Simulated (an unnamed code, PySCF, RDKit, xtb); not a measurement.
# Isomers of C5H3N3O, a sample narrowed down, part 2 of 2

Which of a sample of isomers of C5H3N3O is the most stable in the gas at 298.15 K, and what are its properties? The sample is small against all isomers, and the most stable one of this formula need not be in it.

xtb, the unnamed code and PySCF; isolated molecules. Earlier steps stand in the parts before.

**11. c380a at CCSD(T)/def2-SVP**

Contents of input.yaml:

```yaml
crystal:
  periodic: [false, false, false]
  atoms:
    - {symbol: C, position_ang: [-3.978349, -0.336706, 0.914042]}
    - {symbol: C, position_ang: [-2.977011, 0.673274, 0.929185]}
    - {symbol: C, position_ang: [-3.169237, 2.097436, 1.013302]}
    - {symbol: C, position_ang: [0.291789, 2.117635, 0.880183]}
    - {symbol: C, position_ang: [-1.605637, 0.506880, 0.866922]}
    - {symbol: "N", position_ang: [-4.809911, -1.146557, 0.904149]}
    - {symbol: N, position_ang: [-2.021528, 2.735810, 1.003185]}
    - {symbol: N, position_ang: [-1.075342, 1.765956, 0.914175]}
    - {symbol: O, position_ang: [1.167692, 1.305050, 0.802588]}
    - {symbol: H, position_ang: [-4.113460, 2.636549, 1.078984]}
    - {symbol: H, position_ang: [0.412835, 3.219909, 0.935095]}
    - {symbol: H, position_ang: [-0.974219, -0.374574, 0.794917]}
basis:
  gaussian:
    orbitals: def2-SVP
correlation:
  method: ccsd_t
  frozen_orbitals: {O: 1, "N": 1, H: 0, C: 1}
```

On the command line:

```console
dft run input.yaml --threads 4 --pin off --max-ram 7830MiB --events-out events.jsonl --progress --plain --runs-dir runs
```

Log (excerpt; [...] marks lines left out):

```text
Warning: RAYON_NUM_THREADS=4 ignored (pool sized by the plan → 4); use --threads N
Functional definition: HF
  name "HF"
[...]
1443 factors; integrals over basis functions are off by at most 1.6e-3 eV
[...]
mean field -11671.78817971 eV, -428.9303041823 hartree, gradient 1.4e-6 eV, S^2 0.000000; 0 other end points of the search recorded, 0 dependent functions left out; unrestricted orbitals would lower it
9 core orbitals not correlated: weight in the atoms' cores, before any rotation towards them, 1.000 or more for the frozen orbitals, at most 0.000 for the correlated occupied ones
reference -11671.78817971 eV, -428.9303041823 hartree; 22, 22 occupied and 110, 110 virtual orbitals, 1443 factors
second order -35.10080825 eV of doubles, -0.00000000 eV of singles
cycle   1  -34.32133793 eV  change    7.8e-1 eV  update   1.7e-1
[...]
cycle  10  -35.70799990 eV  change   -3.8e-5 eV  update   3.7e-5
perturbative correction -1.56403947 eV, -0.0574773903 hartree
Total energy: -11709.06021908 eV, -430.3000263651 hartree
```

It took 40 s on 4 threads of Arm Neoverse V1, shared host; peak memory 1.3 GiB.

For c237a, c380a, c394a the log finds that unrestricted Hartree-Fock orbitals lie lower, a sign to watch the closed-shell reference there.

**12. Putting it together**

Energies in kcal/mol from c237a; G adds the thermal terms to the CCSD(T)/def2-SVP + MP2/def2-TZVPP - MP2/def2-SVP energy. The columns left of the relaxed level are at the tight-binding geometries.

```
label              SMILES     spin  GFN2-xTB  HF/STO-3G  r2SCAN-D4/def2-SVP  B3LYP-D3(BJ)/def2-SVP  HF/def2-SVP  MP2/def2-SVP  CCSD(T)/def2-SVP + MP2/def2-TZVPP - MP2/def2-SVP    G  share at equilibrium     T1
c237a  N#Cc1cnc(C=O)[nH]1  singlet       0.0        0.0                 0.0                    0.0          0.0           0.0                                               0.0  0.0               100.0 %  0.015
c380a     N#Cc1cnn(C=O)c1  singlet       3.9        1.6                10.2                    9.5          7.7           9.8                                               8.4  8.5               < 0.1 %  0.016
c394a     N#Cc1ccn(C=O)n1  singlet       5.3        3.2                11.9                   11.2         10.7          10.5                                               9.9  9.9               < 0.1 %  0.015
```

Lowest found: c237a, `N#Cc1cnc(C=O)[nH]1`, a singlet. Bond lengths: C1–C2 1.418 Å, C2–C3 1.400 Å, C4–C5 1.469 Å, C1–N6 1.162 Å, C3–N7 1.353 Å, C4–N7 1.328 Å, C2–N8 1.373 Å, C4–N8 1.363 Å, C5–O9 1.212 Å, C3–H10 1.089 Å, C5–H11 1.114 Å, N8–H12 1.016 Å. Some angles: C1–C2–C3 131.3°, C1–C2–N8 123.5°, C3–C2–N8 105.2°, C2–C1–N6 179.7°, C2–C3–N7 110.1°, C4–C5–O9 122.1°, C5–C4–N7 127.2°, C5–C4–N8 121.3°, N7–C4–N8 111.5°, C3–N7–C4 106.0°.

```xyz
12

C    -3.8976   -0.3604    1.0587
C    -3.0064    0.7411    1.0147
C    -3.2379    2.1203    1.0847
C    -1.1207    1.8686    0.8793
C     0.3255    2.0904    0.7527
N    -4.6322   -1.2596    1.0953
N    -2.0672    2.7930    0.9997
N    -1.6460    0.6111    0.8838
O     1.1118    1.1741    0.6475
H    -4.2010    2.6166    1.1916
H     0.6283    3.1626    0.7623
H    -1.1007   -0.2420    0.8032
```

**13. Density, orbitals and dipole (PBE0/def2-SVPD)**

Contents of input.yaml:

```yaml
basis:
  gaussian: {orbitals: def2-SVPD}
crystal:
  periodic: [false, false, false]
  atoms:
    - {symbol: C, position_ang: [-3.897607, -0.360370, 1.058710]}
    - {symbol: C, position_ang: [-3.006371, 0.741137, 1.014717]}
    - {symbol: C, position_ang: [-3.237922, 2.120311, 1.084730]}
    - {symbol: C, position_ang: [-1.120669, 1.868584, 0.879261]}
    - {symbol: C, position_ang: [0.325535, 2.090407, 0.752735]}
    - {symbol: N, position_ang: [-4.632190, -1.259604, 1.095290]}
    - {symbol: "N", position_ang: [-2.067157, 2.793001, 0.999668]}
    - {symbol: N, position_ang: [-1.646017, 0.611087, 0.883817]}
    - {symbol: O, position_ang: [1.111769, 1.174070, 0.647463]}
    - {symbol: H, position_ang: [-4.201021, 2.616557, 1.191600]}
    - {symbol: H, position_ang: [0.628254, 3.162635, 0.762337]}
    - {symbol: H, position_ang: [-1.100672, -0.242019, 0.803165]}
output: {forces: true, orbitals: {seedname: orbitals}}
hamiltonian: {xc: pbe0}
```

On the command line:

```console
dft run input.yaml --threads 4 --pin off --max-ram 7830MiB --events-out events.jsonl --progress --plain --runs-dir runs
```

Log (excerpt; [...] marks lines left out):

```text
Warning: RAYON_NUM_THREADS=4 ignored (pool sized by the plan → 4); use --threads N
Functional definition: PBE0
  name "PBE0"
[...]
1747 factors; their error is unknown
[...]
mean field -11728.38855769 eV, -431.0103297080 hartree, gradient 4.0e-5 eV, S^2 0.000000; 0 other end points of the search recorded, 0 dependent functions left out
[...]
reference -11728.38859926 eV, -431.0103312355 hartree; 31, 31 occupied and 176, 176 virtual orbitals, 1747 factors
[...]
Atom 7 at    -1.646017     0.611087     0.883817 Å, force    -0.136001     0.292598     0.022922 eV/Å
Atom 8 at     1.111769     1.174070     0.647463 Å, force    -0.172923     0.214832     0.023640 eV/Å
Atom 9 at    -4.201021     2.616557     1.191600 Å, force     0.049623    -0.014916    -0.005088 eV/Å
Atom 10 at     0.628254     3.162635     0.762337 Å, force     0.022750    -0.107776    -0.005901 eV/Å
Atom 11 at    -1.100672    -0.242019     0.803165 Å, force    -0.088807     0.085999     0.011267 eV/Å
Dipole moment:     0.124742     0.279703    -0.001732 e Å
```

Run time: 6 s. Hardware: 4 threads of Arm Neoverse V1, shared host; peak memory 0.66 GiB.

**14. Electronic excitations (TD-PBE0/def2-SVPD)**

An in-house driver calls PySCF's response routines at TD-PBE0/def2-SVPD; it has no typed input.

Log:

```text
coarse grid: 11568 points
cycle   1  E = -430.7840243685  dE =  1.802e+00  |g| = 8.558e-01  |ddm| = 6.459e+00
cycle   2  E = -430.0736233386  dE =  7.104e-01  |g| = 2.010e+00  |ddm| = 4.559e+00
cycle   3  E = -430.9496390247  dE = -8.760e-01  |g| = 1.107e-01  |ddm| = 3.422e+00
cycle   4  E = -430.9483707318  dE =  1.268e-03  |g| = 1.362e-01  |ddm| = 4.615e-01
cycle   5  E = -430.9525203499  dE = -4.150e-03  |g| = 2.143e-02  |ddm| = 2.248e-01
cycle   6  E = -430.9525875485  dE = -6.720e-05  |g| = 1.256e-02  |ddm| = 4.748e-02
cycle   7  E = -430.9526190404  dE = -3.149e-05  |g| = 3.323e-03  |ddm| = 2.146e-02
cycle   8  E = -430.9526210164  dE = -1.976e-06  |g| = 1.343e-03  |ddm| = 5.875e-03
final grid: 116344 points
cycle   9  E = -431.0103010458  dE = -1.806e-05  |g| = 1.063e-02  |ddm| = 1.203e-01
cycle  10  E = -431.0102364009  dE =  6.464e-05  |g| = 2.086e-02  |ddm| = 4.249e-02
cycle  11  E = -431.0103241546  dE = -8.775e-05  |g| = 2.043e-03  |ddm| = 2.707e-02
cycle  12  E = -431.0103249639  dE = -8.093e-07  |g| = 5.230e-04  |ddm| = 3.428e-03
cycle  13  E = -431.0103250164  dE = -5.251e-08  |g| = 2.216e-04  |ddm| = 7.966e-04
cycle  14  E = -431.0103250256  dE = -9.203e-09  |g| = 1.029e-04  |ddm| = 4.003e-04
cycle  15  E = -431.0103250278  dE = -2.181e-09  |g| = 2.423e-05  |ddm| = 1.459e-04
cycle  16  E = -431.0103250279  dE = -1.114e-10  |g| = 1.278e-05  |ddm| = 6.868e-05
converged SCF energy = -431.0103250279

Static polarisability (au): isotropic 85.184, principal 44.758 79.698 131.096

Singlet excitations
state   eV       nm        f      main configurations
  1   3.7275    332.6   0.00009   H-1->L 0.94
  2   4.6599    266.1   0.40562   H->L 0.96
  3   4.8897    253.6   0.00043   H-2->L 0.97
  4   5.7737    214.7   0.04348   H-3->L 0.71, H->L+1 0.25
  5   6.0349    205.4   0.00000   H->L+2 0.91
  6   6.3012    196.8   0.00045   H-1->L+1 0.50, H-2->L+1 0.24, H-4->L 0.19
  7   6.4163    193.2   0.15427   H->L+1 0.66, H-3->L 0.26
  8   6.4813    191.3   0.00054   H-4->L 0.44, H-1->L+1 0.39

Triplet excitations (Tamm-Dancoff, eV): 3.0802 3.1704 4.5357
```

The roots found:

```
excited state  energy (eV)  strength
            1        3.728    0.0001
            2        4.660    0.4056
            3        4.890    0.0004
            4        5.774    0.0435
            5        6.035    0.0000
            6        6.301    0.0004
            7        6.416    0.1543
            8        6.481    0.0005
```

**15. NMR shieldings (GIAO PBE0/pcSseg-1)**

An in-house driver calls PySCF's response routines at GIAO PBE0/pcSseg-1; it has no typed input.

Log:

```text
coarse grid: 11568 points
cycle   1  E = -431.0232602735  dE =  1.880e+00  |g| = 8.884e-01  |ddm| = 3.601e+00
cycle   2  E = -430.3115549503  dE =  7.117e-01  |g| = 2.041e+00  |ddm| = 3.111e+00
cycle   3  E = -431.1939718305  dE = -8.824e-01  |g| = 1.177e-01  |ddm| = 2.344e+00
cycle   4  E = -431.1928326247  dE =  1.139e-03  |g| = 1.406e-01  |ddm| = 2.027e-01
cycle   5  E = -431.1970692640  dE = -4.237e-03  |g| = 2.452e-02  |ddm| = 1.203e-01
cycle   6  E = -431.1971575766  dE = -8.831e-05  |g| = 1.355e-02  |ddm| = 2.949e-02
cycle   7  E = -431.1971932644  dE = -3.569e-05  |g| = 3.580e-03  |ddm| = 1.234e-02
cycle   8  E = -431.1971955457  dE = -2.281e-06  |g| = 1.357e-03  |ddm| = 4.098e-03
final grid: 116344 points
cycle   9  E = -431.2561250139  dE = -1.771e-05  |g| = 1.147e-02  |ddm| = 3.262e-02
cycle  10  E = -431.2560546861  dE =  7.033e-05  |g| = 2.239e-02  |ddm| = 2.692e-02
cycle  11  E = -431.2561502996  dE = -9.561e-05  |g| = 2.151e-03  |ddm| = 1.923e-02
cycle  12  E = -431.2561511462  dE = -8.465e-07  |g| = 5.399e-04  |ddm| = 1.998e-03
cycle  13  E = -431.2561511994  dE = -5.323e-08  |g| = 2.394e-04  |ddm| = 5.356e-04
cycle  14  E = -431.2561512097  dE = -1.035e-08  |g| = 1.141e-04  |ddm| = 2.567e-04
cycle  15  E = -431.2561512124  dE = -2.622e-09  |g| = 2.521e-05  |ddm| = 9.394e-05
cycle  16  E = -431.2561512125  dE = -1.165e-10  |g| = 1.337e-05  |ddm| = 3.344e-05
converged SCF energy = -431.2561512125

GIAO shielding tensors (ppm)
atom      isotropic    diamagn.    paramagn.     s11        s22        s33       span
  0 C       68.812     256.387    -187.574    -45.339    -40.980    292.756    338.095
  1 C       72.988     249.838    -176.850     -0.141     80.837    138.269    138.410
  2 C       35.821     249.730    -213.909    -43.305     28.074    122.695    166.000
  3 C       34.819     258.097    -223.278    -16.550     20.180    100.827    117.377
  4 C       -1.760     241.574    -243.334    -96.518     -1.315     92.552    189.069
  5 N      -77.559     338.639    -416.198   -256.186   -190.114    213.623    469.809
  6 N      -61.484     334.190    -395.674   -329.467   -101.741    246.755    576.222
  7 N       77.215     327.877    -250.662    -22.423     75.447    178.623    201.046
  8 O     -330.546     407.774    -738.320   -951.013   -433.801    393.175   1344.188
  9 H       23.404      26.569      -3.164     20.720     22.725     26.767      6.047
 10 H       21.532      25.913      -4.381     19.099     21.965     23.532      4.433
 11 H       21.903      36.895     -14.992     15.904     23.041     26.764     10.860
```

Isotropic shieldings, averaged over atoms that the bond graph makes equivalent (absolute, not shifts):

```
atoms  shielding (ppm)
   C1             68.8
   C2             73.0
   C3             35.8
   C4             34.8
   C5             -1.8
   N6            -77.6
   N7            -61.5
   N8             77.2
   O9           -330.5
  H10            23.40
  H11            21.53
  H12            21.90
```

**16. The cation at the same geometry (PBE0/def2-SVPD)**

Contents of input.yaml:

```yaml
crystal:
  periodic: [false, false, false]
  atoms:
    - {symbol: C, position_ang: [-3.897607, -0.360370, 1.058710]}
    - {symbol: C, position_ang: [-3.006371, 0.741137, 1.014717]}
    - {symbol: C, position_ang: [-3.237922, 2.120311, 1.084730]}
    - {symbol: C, position_ang: [-1.120669, 1.868584, 0.879261]}
    - {symbol: C, position_ang: [0.325535, 2.090407, 0.752735]}
    - {symbol: "N", position_ang: [-4.632190, -1.259604, 1.095290]}
    - {symbol: N, position_ang: [-2.067157, 2.793001, 0.999668]}
    - {symbol: "N", position_ang: [-1.646017, 0.611087, 0.883817]}
    - {symbol: O, position_ang: [1.111769, 1.174070, 0.647463]}
    - {symbol: H, position_ang: [-4.201021, 2.616557, 1.191600]}
    - {symbol: H, position_ang: [0.628254, 3.162635, 0.762337]}
    - {symbol: H, position_ang: [-1.100672, -0.242019, 0.803165]}
basis:
  gaussian:
    orbitals: def2-SVPD
total_charge: 1
magnetization:
  spin_polarized: true
  initial_magnetization: 1
hamiltonian:
  xc: {name: PBE0}
```

On the command line:

```console
dft run input.yaml --threads 4 --pin off --max-ram 7830MiB --events-out events.jsonl --progress --plain --runs-dir runs
```

Log (excerpt; [...] marks lines left out):

```text
Warning: RAYON_NUM_THREADS=4 ignored (pool sized by the plan → 4); use --threads N
[... 2 set-up lines as earlier in the session ...]
[...]
1747 factors; their error is unknown
[...]
mean field -11718.56484276 eV, -430.6493148428 hartree, gradient 8.5e-6 eV, S^2 0.781248; 3 other end points of the search recorded, 0 dependent functions left out
reference -11718.56488521 eV, -430.6493164030 hartree; 31, 30 occupied and 176, 177 virtual orbitals, 1747 factors
Total energy: -11718.56488521 eV, -430.6493164030 hartree
```

Wall time 25 s (4 threads of Arm Neoverse V1, shared host); peak memory 1.2 GiB.

Difference from the parent: 9.82 eV.

**17. The anion at the same geometry (PBE0/def2-SVPD)**

input.yaml, as its differences from that of step 16:

```diff
@@ -9,4 +9,4 @@
     - {symbol: "N", position_ang: [-4.632190, -1.259604, 1.095290]}
-    - {symbol: N, position_ang: [-2.067157, 2.793001, 0.999668]}
-    - {symbol: "N", position_ang: [-1.646017, 0.611087, 0.883817]}
+    - {symbol: "N", position_ang: [-2.067157, 2.793001, 0.999668]}
+    - {symbol: N, position_ang: [-1.646017, 0.611087, 0.883817]}
     - {symbol: O, position_ang: [1.111769, 1.174070, 0.647463]}
@@ -16,9 +16,6 @@
 basis:
-  gaussian:
-    orbitals: def2-SVPD
-total_charge: 1
-magnetization:
-  spin_polarized: true
-  initial_magnetization: 1
-hamiltonian:
-  xc: {name: PBE0}
+  gaussian: {orbitals: def2-SVPD}
+total_charge: -1
+magnetization: {spin_polarized: true, initial_magnetization: 1}
+hamiltonian: {xc: pbe0}
+scf: {lower_state_search: "off"}
```

On the command line:

```console
dft run input.yaml --threads 4 --pin off --max-ram 7830MiB --events-out events.jsonl --progress --plain --runs-dir runs
```

Log (excerpt; [...] marks lines left out):

```text
Warning: RAYON_NUM_THREADS=4 ignored (pool sized by the plan → 4); use --threads N
[... 2 set-up lines as earlier in the session ...]
[...]
1747 factors; their error is unknown
[...]
mean field -11729.47548488 eV, -431.0502735451 hartree, gradient 5.9e-6 eV, S^2 0.763900; 0 other end points of the search recorded, 0 dependent functions left out
reference -11729.47552443 eV, -431.0502749987 hartree; 32, 31 occupied and 175, 176 virtual orbitals, 1747 factors
Total energy: -11729.47552443 eV, -431.0502749987 hartree
Checks for a lower state left out: stability, starts, cluster_reference, orbital_swaps, neighbouring_geometries, increment
```

It took 6.3 s on 4 threads of Arm Neoverse V1, shared host; peak memory 0.75 GiB.

Parent less the species with the added electron: 1.09 eV.

**18. The triplet at the same geometry (PBE0/def2-SVPD)**

Contents of input.yaml:

```yaml
basis:
  gaussian: {orbitals: def2-SVPD}
crystal:
  periodic: [false, false, false]
  atoms:
    - symbol: C
      position_ang: [-3.897607, -0.360370, 1.058710]
    - symbol: C
      position_ang: [-3.006371, 0.741137, 1.014717]
    - symbol: C
      position_ang: [-3.237922, 2.120311, 1.084730]
    - symbol: C
      position_ang: [-1.120669, 1.868584, 0.879261]
    - symbol: C
      position_ang: [0.325535, 2.090407, 0.752735]
    - symbol: N
      position_ang: [-4.632190, -1.259604, 1.095290]
    - symbol: "N"
      position_ang: [-2.067157, 2.793001, 0.999668]
    - symbol: N
      position_ang: [-1.646017, 0.611087, 0.883817]
    - symbol: O
      position_ang: [1.111769, 1.174070, 0.647463]
    - symbol: H
      position_ang: [-4.201021, 2.616557, 1.191600]
    - symbol: H
      position_ang: [0.628254, 3.162635, 0.762337]
    - symbol: H
      position_ang: [-1.100672, -0.242019, 0.803165]
magnetization: {spin_polarized: true, initial_magnetization: 2}
hamiltonian: {xc: pbe0}
```

On the command line:

```console
dft run input.yaml --threads 4 --pin off --max-ram 7830MiB --events-out events.jsonl --progress --plain --runs-dir runs
```

Log (excerpt; [...] marks lines left out):

```text
Warning: RAYON_NUM_THREADS=4 ignored (pool sized by the plan → 4); use --threads N
[... 2 set-up lines as earlier in the session ...]
[...]
1747 factors; their error is unknown
[...]
mean field -11725.24722543 eV, -430.8948878765 hartree, gradient 2.5e-5 eV, S^2 2.024828; 5 other end points of the search recorded, 0 dependent functions left out
reference -11725.24726699 eV, -430.8948894038 hartree; 32, 30 occupied and 175, 177 virtual orbitals, 1747 factors
Total energy: -11725.24726699 eV, -430.8948894038 hartree
```

It took 31 s on 4 threads of Arm Neoverse V1, shared host; peak memory 1.2 GiB.

It lies 3.14 eV above the singlet.

**19. Outcome**

The summary covers parts 1 to 2.

```
                                           quantity                                                                     value
                             lowest structure found                                               N#Cc1cnc(C=O)[nH]1, singlet
                                      next finalist                        N#Cc1cnn(C=O)c1, singlet, 8.5 kcal/mol higher in G
          share at equilibrium, among the finalists                                                                   100.0 %
                                             funnel  26 starts, 26 minima at GFN2-xTB, 13 screening runs, 3 relaxed, 3 ranked
                     dipole moment (PBE0/def2-SVPD)                                                                    1.47 D
                       HOMO energy (PBE0/def2-SVPD)                                                                  -7.98 eV
                       LUMO energy (PBE0/def2-SVPD)                                                                  -2.88 eV
                     HOMO–LUMO gap (PBE0/def2-SVPD)                                                                   5.10 eV
              lowest excitation (TD-PBE0/def2-SVPD)                                                       3.73 eV (f = 0.000)
       strongest of the states computed, same level                                                       4.66 eV (f = 0.406)
lowest triplet excitation, same level, Tamm-Dancoff                                                                   3.08 eV
                         vertical ionisation energy                                                                   9.82 eV
                         vertical electron affinity                                                                   1.09 eV
                      vertical triplet less singlet                                                                  +3.14 eV
```

In words: `N#Cc1cnc(C=O)[nH]1` comes out lowest. Among the finalists first place is clear (8.5 kcal/mol); structures outside the list aren't covered. GFN2-xTB, HF/STO-3G, r2SCAN-D4/def2-SVP, B3LYP-D3(BJ)/def2-SVP, HF/def2-SVP and MP2/def2-SVP already put its bonding pattern lowest among the structures in one piece. The search is not exhaustive (a finite list of starts, one conformer a finalist), so a lower isomer can't be ruled out. Only 14 drawn patterns were tried, so whole families of isomers are missing, and the result ranks this sample alone.
